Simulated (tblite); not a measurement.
# B2SiH4S (SMILES B1[SiH2]BS1): GFN1-xTB

We compute a geometry optimisation of B2SiH4S. Input form: a Python script.

Program for the calculation: tblite 0.8.0.

13 further runs of the same task are left out: 13 set aside as unsound or not needed.

**1. The molecule**

B2SiH4S: 8 atoms, total charge 0, spin state singlet. SMILES: `B1[SiH2]BS1`. The coordinates come from a GFN2-xTB relaxation. The run starts from this shape.

Bond lengths: B1–Si2 1.965 Å, Si2–B3 1.965 Å, B1–S4 1.796 Å, B3–S4 1.796 Å, B1–H5 1.168 Å, Si2–H6 1.471 Å, Si2–H7 1.472 Å, B3–H8 1.168 Å. Some angles: B1–Si2–B3 71.6°, Si2–B1–S4 99.5°, Si2–B3–S4 99.5°, B1–S4–B3 79.6°, B1–Si2–H6 124.4°, B1–Si2–H7 113.5°, B3–Si2–H6 124.5°, B3–Si2–H7 113.5°, Si2–B1–H5 139.0°, S4–B1–H5 119.5°.

**2. A structure relaxation at GFN1-xTB**

Contents of molecule.xyz:

```xyz
8

B     -0.837930     0.466340    -0.855150
Si     0.704620     0.650900     0.348470
B      0.066740    -1.206010     0.438310
S     -0.776490    -1.305570    -1.143770
H     -1.791020     1.066420    -1.164340
H      0.757950     1.569500     1.496750
H      1.987070     0.796340    -0.358800
H     -0.110940    -2.037910     1.238530
```

Contents of run.py:

```python
"""GFN1-xTB geometry optimisation"""
import json
import numpy as np
from tblite.interface import Calculator
from tblite.interface import symbols_to_numbers
from scipy.optimize import minimize

symbols = list(map(str, np.loadtxt("molecule.xyz", skiprows=2, usecols=0, dtype=str, ndmin=1)))
numbers = np.array(symbols_to_numbers(symbols))
positions = np.loadtxt("molecule.xyz", skiprows=2, usecols=(1, 2, 3), ndmin=2) / 0.5291772

calculator = Calculator("GFN1-xTB", numbers, positions, charge=0, uhf=0)
calculator.set("verbosity", 0)
calculator.set("accuracy", 0.01)
last, frames, energies, grads = [None], [], [], []

def fun(x):
    calculator.update(x.reshape(-1, 3))
    last[0] = calculator.singlepoint(last[0])
    return float(last[0].get('energy')), last[0].get('gradient').ravel()

def show(x):
    e, g = fun(x)
    frames.append(x.reshape(-1, 3).tolist())
    energies.append(e)
    grads.append(g.reshape(-1, 3).tolist())
    print(f"{len(energies) - 1:4d} {e:16.9f} {np.abs(g).max():12.3e} {np.linalg.norm(g):12.3e}")

print("step      energy/Eh       max grad     grad norm")
show(positions.ravel())
opt = minimize(fun, positions.ravel(), jac=True, method="BFGS", callback=show, options={"gtol": 3e-05, "maxiter": 500})
print("converged:", opt.success, "-", opt.message)
fun(opt.x)
sp = last[0]
final = opt.x.reshape(-1, 3)
print("final geometry (angstrom)")
for s, p in zip(symbols, final * 0.529177210903):
    print(f"{s:<2} {p[0]:12.6f} {p[1]:12.6f} {p[2]:12.6f}")
print(f"E(total): {sp.get('energy') * 2625.4996:.8f} kJ/mol")
eps = np.atleast_2d(sp.get("orbital-energies")) * 27.211386
occ = np.atleast_2d(sp.get("orbital-occupations"))
filled = occ.sum(axis=0) if eps.shape[0] == 1 else occ[0]
homo = np.nonzero(filled > 0.5)[0].max()
print("  MO   occupation   energy/eV")
for i in range(max(0, homo - 4), min(eps.shape[1], homo + 5)):
    print(f"{i + 1:4d} {filled[i]:10.4f} {eps[0, i]:12.4f}")
mu = sp.get("dipole") * 2.541746
print(f"Dipole moment: {np.linalg.norm(mu):.4f} D, components " + " ".join(f"{c:.4f}" for c in mu))
q = sp.get("charges")
print("Charges:", " ".join(f"{s}{i + 1}={c:+.4f}" for i, (s, c) in enumerate(zip(symbols, q))))
out = {k: np.asarray(sp.get(k)).tolist() for k in ("energy", "gradient", "charges", "dipole", "orbital-energies", "orbital-occupations")}
out.update(symbols=symbols, positions=(positions * 0.529177210903).tolist(), final=final.tolist(), frames=frames, step_energies=energies, grads=grads, success=bool(opt.success))
json.dump(out, open("results.json", "w"))
```

The run is started by

```console
$ python run.py
```

Log:

```text
step      energy/Eh       max grad     grad norm
   0    -10.487742569    1.804e-02    3.644e-02
   1    -10.488877998    1.240e-02    2.702e-02
   2    -10.490485222    7.398e-03    1.844e-02
   3    -10.491273738    1.086e-02    1.994e-02
   4    -10.491858648    1.033e-02    1.929e-02
   5    -10.492480093    6.234e-03    1.387e-02
   6    -10.492763041    3.511e-03    9.321e-03
   7    -10.492904737    3.626e-03    8.853e-03
   8    -10.493055243    3.891e-03    9.989e-03
   9    -10.493294308    4.136e-03    1.139e-02
  10    -10.493640913    4.276e-03    1.128e-02
  11    -10.493870836    2.783e-03    9.052e-03
  12    -10.493987574    3.279e-03    8.105e-03
  13    -10.494126238    3.279e-03    8.633e-03
  14    -10.494299978    4.701e-03    9.775e-03
  15    -10.494487905    5.100e-03    9.752e-03
  16    -10.494650270    3.772e-03    8.342e-03
  17    -10.494773646    2.692e-03    6.917e-03
  18    -10.494866960    3.273e-03    6.480e-03
  19    -10.494951656    3.022e-03    6.410e-03
  20    -10.495039977    1.958e-03    5.810e-03
  21    -10.495105278    1.705e-03    4.559e-03
  22    -10.495140530    1.406e-03    3.381e-03
  23    -10.495160536    1.480e-03    2.790e-03
  24    -10.495174477    1.485e-03    2.907e-03
  25    -10.495194976    1.416e-03    3.499e-03
  26    -10.495227927    1.845e-03    4.178e-03
  27    -10.495275178    1.795e-03    4.244e-03
  28    -10.495305206    1.397e-03    3.017e-03
  29    -10.495318428    1.119e-03    2.068e-03
  30    -10.495326041    9.998e-04    2.112e-03
  31    -10.495336501    1.232e-03    2.628e-03
  32    -10.495354198    1.460e-03    3.288e-03
  33    -10.495383907    1.671e-03    3.866e-03
  34    -10.495429553    1.648e-03    4.024e-03
  35    -10.495470988    1.401e-03    3.147e-03
  36    -10.495489627    7.024e-04    1.821e-03
  37    -10.495495687    5.633e-04    1.290e-03
  38    -10.495498346    5.814e-04    1.292e-03
  39    -10.495502573    5.849e-04    1.373e-03
  40    -10.495508687    6.701e-04    1.381e-03
  41    -10.495513183    4.795e-04    1.038e-03
  42    -10.495515141    3.502e-04    5.559e-04
  43    -10.495515590    2.140e-04    3.219e-04
  44    -10.495515728    1.033e-04    2.168e-04
  45    -10.495515811    5.850e-05    1.188e-04
  46    -10.495515841    2.868e-05    6.142e-05
converged: True - Optimization terminated successfully.
final geometry (angstrom)
B     -0.895618     0.607409    -0.889431
Si     0.643346     0.634402     0.369832
B      0.122754    -1.274723     0.567540
S     -0.982131    -1.229542    -0.901948
H     -1.728631     1.199450    -1.500792
H      0.768469     1.568496     1.489247
H      1.914928     0.779891    -0.330992
H      0.156884    -2.285371     1.196544
E(total): -27555.97264206 kJ/mol
  MO   occupation   energy/eV
   6     2.0000     -12.8521
   7     2.0000     -12.6034
   8     2.0000     -12.4081
   9     2.0000     -11.2672
  10     2.0000     -11.1891
  11     0.0000      -8.3321
  12     0.0000      -7.9369
  13     0.0000      -5.6637
  14     0.0000      -4.5436
Dipole moment: 0.4595 D, components -0.4161 -0.0919 0.1719
Charges: B1=+0.1511 Si2=+0.0982 B3=+0.1511 S4=-0.1188 H5=-0.0696 H6=-0.0712 H7=-0.0713 H8=-0.0696
```

Wall time 1.2 s (1 thread of Intel Xeon at 2.70GHz, shared host).

The path in brief:

```
step  energy from the first frame kept (eV)  largest force (eV/Å)
   0                                 0.0000                0.9817
   2                                -0.0746                0.5541
   4                                -0.1120                0.7845
   6                                -0.1366                0.2460
   8                                -0.1446                0.2312
  10                                -0.1605                0.2706
  12                                -0.1699                0.2226
  14                                -0.1784                0.2632
  16                                -0.1880                0.2271
  18                                -0.1939                0.1898
  20                                -0.1986                0.1485
  22                                -0.2013                0.0803
  24                                -0.2022                0.0838
  26                                -0.2037                0.1113
  28                                -0.2058                0.0838
  30                                -0.2064                0.0710
  32                                -0.2071                0.0880
  34                                -0.2092                0.0989
  36                                -0.2108                0.0371
  38                                -0.2110                0.0371
  40                                -0.2113                0.0444
  42                                -0.2115                0.0191
  44                                -0.2115                0.0068
  46                                -0.2115                0.0020
```

After the run. Bond lengths: B1–Si2 1.989 Å, Si2–B3 1.989 Å, B1–S4 1.839 Å, B3–S4 1.839 Å, B1–H5 1.191 Å, Si2–H6 1.463 Å, Si2–H7 1.459 Å, B3–H8 1.191 Å. Some angles: B1–Si2–B3 81.2°, Si2–B1–S4 93.1°, Si2–B3–S4 93.1°, B1–S4–B3 89.5°, B1–Si2–H6 124.0°, B1–Si2–H7 111.8°, B3–Si2–H6 124.0°, B3–Si2–H7 111.8°, Si2–B1–H5 149.3°, S4–B1–H5 117.4°.

**3. Outcome**

At GFN1-xTB:

| quantity | value |
| --- | --- |
| total energy at the end | -10.49552 Eh |
| dipole moment | 0.46 D |
| HOMO energy | -11.19 eV |
| LUMO energy | -8.33 eV |
| HOMO–LUMO gap | 2.86 eV |

What this shows: At the final geometry: Bond lengths: B1–Si2 1.989 Å, Si2–B3 1.989 Å, B1–S4 1.839 Å, B3–S4 1.839 Å, B1–H5 1.191 Å, Si2–H6 1.463 Å, Si2–H7 1.459 Å, B3–H8 1.191 Å. Some angles: B1–Si2–B3 81.2°, Si2–B1–S4 93.1°, Si2–B3–S4 93.1°, B1–S4–B3 89.5°, B1–Si2–H6 124.0°, B1–Si2–H7 111.8°, B3–Si2–H6 124.0°, B3–Si2–H7 111.8°, Si2–B1–H5 149.3°, S4–B1–H5 117.4°. The optimisation took 46 steps and changed the energy by -0.212 eV. Mulliken charges run from -0.12 on S4 to +0.15 on B1.
